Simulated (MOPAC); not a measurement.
# PM6-DH+ (photon energies (0, 0.65) eV) run of C5H8AgNSi (Ag(py)(SiH3))

Aim: the energy difference between two shapes of C5H8AgNSi (Ag(py)(SiH3)) at PM6-DH+ (photon energies (0, 0.65) eV), from 2 runs. 

The calculation is run with MOPAC 23.2.5.

8 further runs of the same task are left out: 5 that didn't finish, 3 set aside as unsound or not needed.

## Step 1: The system as given

C5H8AgNSi: 16 atoms, total charge 0, spin state singlet. As SMILES, `[SiH3][Ag]<-[n]1ccccc1`. The shape comes from GFN2-xTB, which is rough for such elements, and wasn't checked as a minimum. This is one conformer, not always the lowest.

Bond lengths: Ag1–N2 2.360 Å, N2–C3 1.325 Å, C3–C4 1.385 Å, C4–C5 1.386 Å, C5–C6 1.386 Å, N2–C7 1.326 Å, C6–C7 1.384 Å, Ag1–Si13 2.471 Å, C3–H8 1.082 Å, C4–H9 1.079 Å, C5–H10 1.080 Å, C6–H11 1.079 Å, C7–H12 1.082 Å, Si13–H14 1.491 Å, Si13–H15 1.491 Å, Si13–H16 1.491 Å. Some angles: Ag1–N2–C3 120.8°, Ag1–N2–C7 120.7°, C3–N2–C7 118.5°, N2–Ag1–Si13 179.8°, N2–C3–C4 122.9°, C3–C4–C5 118.6°, C4–C5–C6 118.6°, C5–C6–C7 118.6°, N2–C7–C6 122.9°, N2–C3–H8 116.2°.

## Step 2: The response to a field at PM6-DH+ (photon energies (0, 0.65) eV)

File mol.xyz:

```xyz
16
Ag(py)(SiH3)
Ag     0.018310     0.029050    -1.961110
N      0.001730     0.011350     0.399120
C     -1.094620     0.330040     1.072470
C     -1.157340     0.320570     2.455630
C     -0.023890    -0.038060     3.167960
C      1.122840    -0.371530     2.464430
C      1.085580    -0.331370     1.081090
H     -1.957770     0.603180     0.479520
H     -2.073160     0.587970     2.959040
H     -0.033850    -0.056800     4.247650
H      2.029220    -0.657010     2.974930
H      1.959220    -0.584100     0.494810
Si     0.029630     0.038710    -4.432490
H      1.291170     0.417890    -5.131760
H     -0.926340     0.940820    -5.135290
H     -0.270720    -1.240700    -5.136010
```

File calc.mop:

```
PM6-DH+ POLAR(E=(0.0,0.65)) CHARGE=0 1SCF SINGLET AUX(PRECISION=6) T=10M THREADS=1
Ag(py)(SiH3)

Ag   0.000000  1    0.000000  1    0.000000  1     0   0   0
N    2.360355  1    0.000000  1    0.000000  1     1   0   0
C    1.325499  1  120.795654  1    0.000000  1     2   1   0
C    1.384614  1  122.907652  1  179.299864  1     3   2   1
C    1.385907  1  118.565618  1  359.993735  1     4   3   2
C    1.386054  1  118.554774  1    0.000601  1     5   4   3
C    1.325621  1  120.705241  1  179.289160  1     2   1   3
H    1.082231  1  116.233860  1  359.350678  1     3   2   1
H    1.078726  1  120.194861  1  180.001754  1     4   3   2
H    1.079899  1  120.719088  1  179.971263  1     5   4   3
H    1.078719  1  121.239681  1  179.994959  1     6   5   4
H    1.082055  1  116.217414  1    0.706163  1     7   2   1
Si   5.626135  1    8.897809  1  180.673207  1     3   1   2
H    1.491388  1  118.276794  1  219.099787  1    13   1   2
H    1.490506  1  118.095140  1   98.911011  1    13   1   2
H    1.490651  1  117.883069  1  339.074524  1    13   1   2
```

Command:

```bash
obabel mol.xyz -omopin -xk "PM6-DH+ POLAR(E=(0.0,0.65)) CHARGE=0 1SCF SINGLET AUX(PRECISION=6) T=10M THREADS=1" -O calc.mop
mopac calc.mop
```

calc.out:

```text
MOPAC v23.2.5
PM6-DH+ CALCULATION RESULTS

 *  PM6-DH+    - CORRECT DISPERSION AND HYDROGEN BOND TERMS USING PM6-DH+
 *  POLAR      - CALCULATE FIRST, SECOND AND THIRD-ORDER POLARIZABILITIES
 *  THREADS=1  - MULTI-THREADING NOT USED
PM6-DH+ POLAR(E=(0.0,0.65)) CHARGE=0 1SCF SINGLET AUX(PRECISION=6) T=10M THREADS=1
 Ag(py)(SiH3)

  ATOM    CHEMICAL      BOND LENGTH      BOND ANGLE     TWIST ANGLE
 NUMBER    SYMBOL       (ANGSTROMS)      (DEGREES)       (DEGREES)
   (I)                     NA:I           NB:NA:I       NC:NB:NA:I       NA    NB    NC
     1      Ag          0.00000000  *    0.0000000  *    0.0000000  *     0     0     0
     2       N          2.36035500  *    0.0000000  *    0.0000000  *     1     0     0
     3       C          1.32549900  *  120.7956540  *    0.0000000  *     2     1     0
     4       C          1.38461400  *  122.9076520  *  179.2998640  *     3     2     1
     5       C          1.38590700  *  118.5656180  *   -0.0062650  *     4     3     2
     6       C          1.38605400  *  118.5547740  *    0.0006010  *     5     4     3
     7       C          1.32562100  *  120.7052410  *  179.2891600  *     2     1     3
     8       H          1.08223100  *  116.2338600  *   -0.6493220  *     3     2     1
     9       H          1.07872600  *  120.1948610  * -179.9982460  *     4     3     2
    10       H          1.07989900  *  120.7190880  *  179.9712630  *     5     4     3
    11       H          1.07871900  *  121.2396810  *  179.9949590  *     6     5     4
    12       H          1.08205500  *  116.2174140  *    0.7061630  *     7     2     1
    13      Si          5.62613500  *    8.8978090  * -179.3267930  *     3     1     2
    14       H          1.49138800  *  118.2767940  * -140.9002130  *    13     1     2
    15       H          1.49050600  *  118.0951400  *   98.9110110  *    13     1     2
    16       H          1.49065100  *  117.8830690  *  -20.9254760  *    13     1     2

          CARTESIAN COORDINATES

    NO.       ATOM           X           Y           Z

     1        Ag          0.0000      0.0000      0.0000
     2         N          2.3604      0.0000      0.0000
     3         C          3.0390      1.1386      0.0000
     4         C          4.4226      1.1897      0.0142
     5         C          5.1296     -0.0022      0.0292
     6         C          4.4206     -1.1932      0.0293
     7         C          3.0372     -1.1397      0.0141
     8         H          2.4501      2.0465     -0.0110
     9         H          4.9304      2.1414      0.0136
    10         H          6.2094     -0.0030      0.0401
    11         H          4.9268     -2.1457      0.0406
    12         H          2.4468     -2.0464      0.0134
    13        Si         -2.4714      0.0033      0.0102
    14         H         -3.1823     -1.0951     -0.7055
    15         H         -3.1742      1.1795     -0.5764
    16         H         -3.1632     -0.0693      1.3286

 "Third-Generation Hydrogen-Bonding Corrections for Semiempirical QM Methods and Force Fields"

           Empirical Formula: C5 H8 N Ag Si  =    16 atoms

      MOLECULAR POINT GROUP   :   Cs

 SINGLET STATE CALCULATION

      RHF CALCULATION, NO. OF DOUBLY OCCUPIED LEVELS = 24

          *********************************************
          *                                           *
          *                 WARNING                   *
          *                                           *
          *********************************************

          Dispersion parameters missing for Silver
          Dispersion parameters missing for Silicon

          *********************************************
          *                                           *
          *              END OF WARNING               *
          *                                           *
          *********************************************

 -------------------------------------------------------------------------------
 PM6-DH+ POLAR(E=(0.0,0.65)) CHARGE=0 1SCF SINGLET AUX(PRECISION=6) T=10M THREADS=1
 Ag(py)(SiH3)

     1SCF WAS SPECIFIED, SO BFGS WAS NOT USED
     SCF FIELD WAS ACHIEVED

                              PM6-DH+ CALCULATION

          FINAL HEAT OF FORMATION =        213.55642 KCAL/MOL =     893.52007 KJ/MOL

          COSMO AREA              =        194.50 SQUARE ANGSTROMS
          COSMO VOLUME            =        187.36 CUBIC ANGSTROMS

          IONIZATION POTENTIAL    =          8.758797 EV
          HOMO LUMO ENERGIES (EV) =         -8.759 -2.026
          NO. OF FILLED LEVELS    =         24
          MOLECULAR WEIGHT        =        218.0784         POINT GROUP:  Cs

          MOLECULAR DIMENSIONS (Angstroms)

            Atom       Atom       Distance
            H    14    H    10     9.48443
            H    11    H     8     4.45142
            H    14    H    16     1.99279

          SCF CALCULATIONS        =          1

          WALL-CLOCK TIME         =      0.027 SECONDS
          COMPUTATION TIME        =      0.024 SECONDS

  ATOM    CHEMICAL      BOND LENGTH      BOND ANGLE     TWIST ANGLE
 NUMBER    SYMBOL       (ANGSTROMS)      (DEGREES)       (DEGREES)
   (I)                     NA:I           NB:NA:I       NC:NB:NA:I       NA    NB    NC
     1      Ag          0.00000000  *    0.0000000  *    0.0000000  *     0     0     0
     2       N          2.36035500  *    0.0000000  *    0.0000000  *     1     0     0
     3       C          1.32549900  *  120.7956540  *    0.0000000  *     2     1     0
     4       C          1.38461400  *  122.9076520  *  179.2998640  *     3     2     1
     5       C          1.38590700  *  118.5656180  *   -0.0062650  *     4     3     2
     6       C          1.38605400  *  118.5547740  *    0.0006010  *     5     4     3
     7       C          1.32562100  *  120.7052410  *  179.2891600  *     2     1     3
     8       H          1.08223100  *  116.2338600  *   -0.6493220  *     3     2     1
     9       H          1.07872600  *  120.1948610  * -179.9982460  *     4     3     2
    10       H          1.07989900  *  120.7190880  *  179.9712630  *     5     4     3
    11       H          1.07871900  *  121.2396810  *  179.9949590  *     6     5     4
    12       H          1.08205500  *  116.2174140  *    0.7061630  *     7     2     1
    13      Si          5.62613500  *    8.8978090  * -179.3267930  *     3     1     2
    14       H          1.49138800  *  118.2767940  * -140.9002130  *    13     1     2
    15       H          1.49050600  *  118.0951400  *   98.9110110  *    13     1     2
    16       H          1.49065100  *  117.8830690  *  -20.9254760  *    13     1     2

                             CARTESIAN COORDINATES

   1   Ag        0.000000000     0.000000000     0.000000000
   2    N        2.360355000     0.000000000     0.000000000
   3    C        3.038980942     1.138601963     0.000000000
   4    C        4.422579821     1.189673537     0.014204399
   5    C        5.129599726    -0.002230699     0.029216407
   6    C        4.420552573    -1.193195774     0.029339198
   7    C        3.037245675    -1.139688599     0.014140270
   8    H        2.450076859     2.046508837    -0.011001181
   9    H        4.930390923     2.141396876     0.013609073
  10    H        6.209443668    -0.002979877     0.040095217
  11    H        4.926799836    -2.145677138     0.040637043
  12    H        2.446755172    -2.046420907     0.013425388
  13   Si       -2.471400866     0.003268166     0.010224440
  14    H       -3.182338761    -1.095142004    -0.705527314
  15    H       -3.174213364     1.179516473    -0.576378193
  16    H       -3.163179791    -0.069349344     1.328635992

           Empirical Formula: C5 H8 N Ag Si  =    16 atoms

      MOLECULAR POINT GROUP   :   Cs

                  EIGENVALUES
 -34.91703 -29.44642 -28.39780 -24.03500 -23.76575 -19.66473 -19.62848 -17.93221
 -17.53819 -16.16413 -16.03754 -15.47377 -13.99289 -12.41148 -12.24587 -11.94778
 -11.94417 -11.50027  -9.68104  -8.94974  -8.94973  -8.94624  -8.94295  -8.75880
  -2.02588  -1.37643  -1.35469  -0.27005  -0.26639   0.86828   0.86854   0.94472
   1.10939   1.96734   2.31324   2.78410   3.05732   3.23868   3.46757   3.51076
   3.69311   3.69780   3.79243   4.12095   4.19860   4.23026   4.43623   4.59444
   4.74162   4.91565

              NET ATOMIC CHARGES AND DIPOLE CONTRIBUTIONS

  ATOM NO.   TYPE          CHARGE      No. of ELECS.   s-Pop       p-Pop       d-Pop
    1         Ag           0.044569       10.9554     0.85760     0.11924     9.97859
    2          N          -0.373164        5.3732     1.67246     3.70071
    3          C           0.032664        3.9673     1.09632     2.87101
    4          C          -0.210777        4.2108     1.10657     3.10421
    5          C          -0.029163        4.0292     1.10380     2.92536
    6          C          -0.210641        4.2106     1.10656     3.10409
    7          C           0.032466        3.9675     1.09626     2.87128
    8          H           0.160569        0.8394     0.83943
    9          H           0.177543        0.8225     0.82246
   10          H           0.161053        0.8389     0.83895
   11          H           0.177553        0.8224     0.82245
   12          H           0.160454        0.8395     0.83955
   13         Si           0.016271        3.9837     1.36405     2.17633     0.44334
   14          H          -0.046218        1.0462     1.04622
   15          H          -0.046483        1.0465     1.04648
   16          H          -0.046696        1.0467     1.04670
 DIPOLE           X         Y         Z       TOTAL
 POINT-CHG.     5.968    -0.005     0.021     5.968
 HYBRID        -0.098    -0.001    -0.001     0.098
 SUM            5.870    -0.007     0.020     5.870

          ATOMIC ORBITAL ELECTRON POPULATIONS

     Atom    s        px        py        pz      x^2-y^2     xz        z^2       yz        xy
    1 Ag   0.85760   0.10634   0.00869   0.00421   1.98935   1.99638   1.99645   1.99999   1.99642
    2  N   1.67246   1.41989   1.06584   1.21497
    3  C   1.09632   0.97233   0.97445   0.92423
    4  C   1.10657   1.01195   1.07249   1.01977
    5  C   1.10380   1.06975   0.96058   0.89503
    6  C   1.10656   1.01179   1.07259   1.01970
    7  C   1.09626   0.97265   0.97417   0.92446
    8  H   0.83943
    9  H   0.82246
   10  H   0.83895
   11  H   0.82245
   12  H   0.83955
   13 Si   1.36405   0.81591   0.68045   0.67998   0.08144   0.08054   0.09772   0.10059   0.08305
   14  H   1.04622
   15  H   1.04648
   16  H   1.04670

 ENERGY OF "REORIENTED" SYSTEM WITHOUT FIELD:      213.5564228827

  NFREQ=  2  IWFLB=  0  IBET=  1  IGAM=  1
  ATOL= 0.10000D-02  BTOL= 0.10000D-02    MAXITU=  500    MAXITA=  150

 CALCULATION OF STATIC FIELD QUANTITIES

 +++++ ALPHA AT       0.00000 EV.

                           COMPONENTS OF ALPHA

                     *X           *Y           *Z
           *=X:     260.0222      28.1540       6.9401
           *=Y:      -0.1476     103.4185      10.4823
           *=Z:       0.4571      -0.3056      59.5014

  ISOTROPIC AVERAGE ALPHA =     140.98069 A.U. =     20.89118 ANG.**3

 +++++ BETA (SECOND HARMONIC GENERATION) AT       0.00000 EV.

                              COMPONENTS OF BETA
            *XX         *XY         *YY         *XZ         *YZ         *ZZ
   *=X -4873.25995  -315.13089   -18.95941   -35.69005     4.52029    20.68869
   *=Y     4.55012     7.29054    -2.73663     3.30340    16.45452    18.50122
   *=Z    -0.21307     0.81049    17.76138    20.61882    13.19676   -13.66414

 AVERAGE BETAX(SHG) VALUE AT   0.00000 EV =      -2912.4464 a.u. = -0.251618E-28 ESU
 AVERAGE BETAY(SHG) VALUE AT   0.00000 EV =       -117.8054 a.u. = -0.101777E-29 ESU
 AVERAGE BETAZ(SHG) VALUE AT   0.00000 EV =        -12.3830 a.u. = -0.106982E-30 ESU

 AVERAGE BETA (SHG) VALUE AT   0.00000 EV =       2914.8543 a.u. =  0.251826E-28 ESU
   (1 a.u. = 8.639418X10-33 esu)

 +++++ ALPHA AT       0.00000 EV.

                           COMPONENTS OF ALPHA

                     *X           *Y           *Z
           *=X:     259.5941      28.0274       6.9039
           *=Y:       0.8724     103.5512      10.5126
           *=Z:       0.1937      -0.3204      59.5077

  ISOTROPIC AVERAGE ALPHA =     140.88432 A.U. =     20.87690 ANG.**3

 GAMMA (THIRD HARMONIC GENERATION) AT    0.00000 EV.

 GAMMA(X,X,X,X) =        303647.27571
 GAMMA(Y,Y,Y,Y) =          6890.96537
 GAMMA(Z,Z,Z,Z) =           124.20892
 GAMMA(X,X,Y,Y) =          3573.96679
 GAMMA(X,X,Z,Z) =          1961.77531
 GAMMA(Y,Y,X,X) =          6507.05011
 GAMMA(Y,Y,Z,Z) =          -133.37317
 GAMMA(Z,Z,X,X) =          3405.10770
 GAMMA(Z,Z,Y,Y) =           270.91883

 AVERAGE GAMMA VALUE AT    0.00000 =         65249.57911 a.u. =        32864.27235 ESU (X10-39)

 CALCULATION FOR A FREQUENCY OF    0.65000 EV  =       0.02389 A.U.
                  WAVELENGTH OF    1907.45 NM  =    5242.60165 CM(-1)

 +++++ ALPHA AT       0.65000 EV.

                           COMPONENTS OF ALPHA

                     *X           *Y           *Z
           *=X:     260.2644      29.4681       7.4950
           *=Y:      -0.4132     103.6009      10.4715
           *=Z:       0.4004      -0.2234      59.6582

  ISOTROPIC AVERAGE ALPHA =     141.17451 A.U. =     20.91990 ANG.**3

 +++++ BETA (SECOND HARMONIC GENERATION) AT       0.65000 EV.

                              COMPONENTS OF BETA
            *XX         *XY         *YY         *XZ         *YZ         *ZZ
   *=X -4946.87428  -302.61532     4.10292   -23.29002    19.61631    23.50207
   *=Y    38.61508    13.61255    -2.92508     1.03558    13.96559    18.96912
   *=Z    25.26002     4.06545    19.01053    22.06723    13.55955   -14.50460

 AVERAGE BETAX(SHG) VALUE AT   0.65000 EV =      -2948.3317 a.u. = -0.254719E-28 ESU
 AVERAGE BETAY(SHG) VALUE AT   0.65000 EV =       -105.8605 a.u. = -0.914573E-30 ESU
 AVERAGE BETAZ(SHG) VALUE AT   0.65000 EV =         -3.5784 a.u. = -0.309154E-31 ESU

 AVERAGE BETA (SHG) VALUE AT   0.65000 EV =       2950.2337 a.u. =  0.254883E-28 ESU
   (1 a.u. = 8.639418X10-33 esu)

 +++++ ALPHA AT       1.95000 EV.

                           COMPONENTS OF ALPHA

                     *X           *Y           *Z
           *=X:     268.3749      37.2964      11.0289
           *=Y:       0.4864     105.2052      11.3414
           *=Z:       0.1914      -0.3189      60.0544

  ISOTROPIC AVERAGE ALPHA =     144.54485 A.U. =     21.41934 ANG.**3

 GAMMA (THIRD HARMONIC GENERATION) AT    0.65000 EV.

 GAMMA(X,X,X,X) =        304199.95426
 GAMMA(Y,Y,Y,Y) =          7287.81504
 GAMMA(Z,Z,Z,Z) =           170.94325
 GAMMA(X,X,Y,Y) =          3784.80806
 GAMMA(X,X,Z,Z) =          2277.11938
 GAMMA(Y,Y,X,X) =          7621.70329
 GAMMA(Y,Y,Z,Z) =          -116.09269
 GAMMA(Z,Z,X,X) =          3883.10104
 GAMMA(Z,Z,Y,Y) =           284.50775

 AVERAGE GAMMA VALUE AT    0.65000 =         65878.77188 a.u. =        33181.17803 ESU (X10-39)

 *                    *
 * JOB ENDED NORMALLY *
 *                    *

 TOTAL JOB TIME:             0.22 SECONDS

 == MOPAC DONE ==
```

It took 0.24 s on 1 thread of Arm Neoverse N1, shared host.

(Continued in part 2 of 2.)
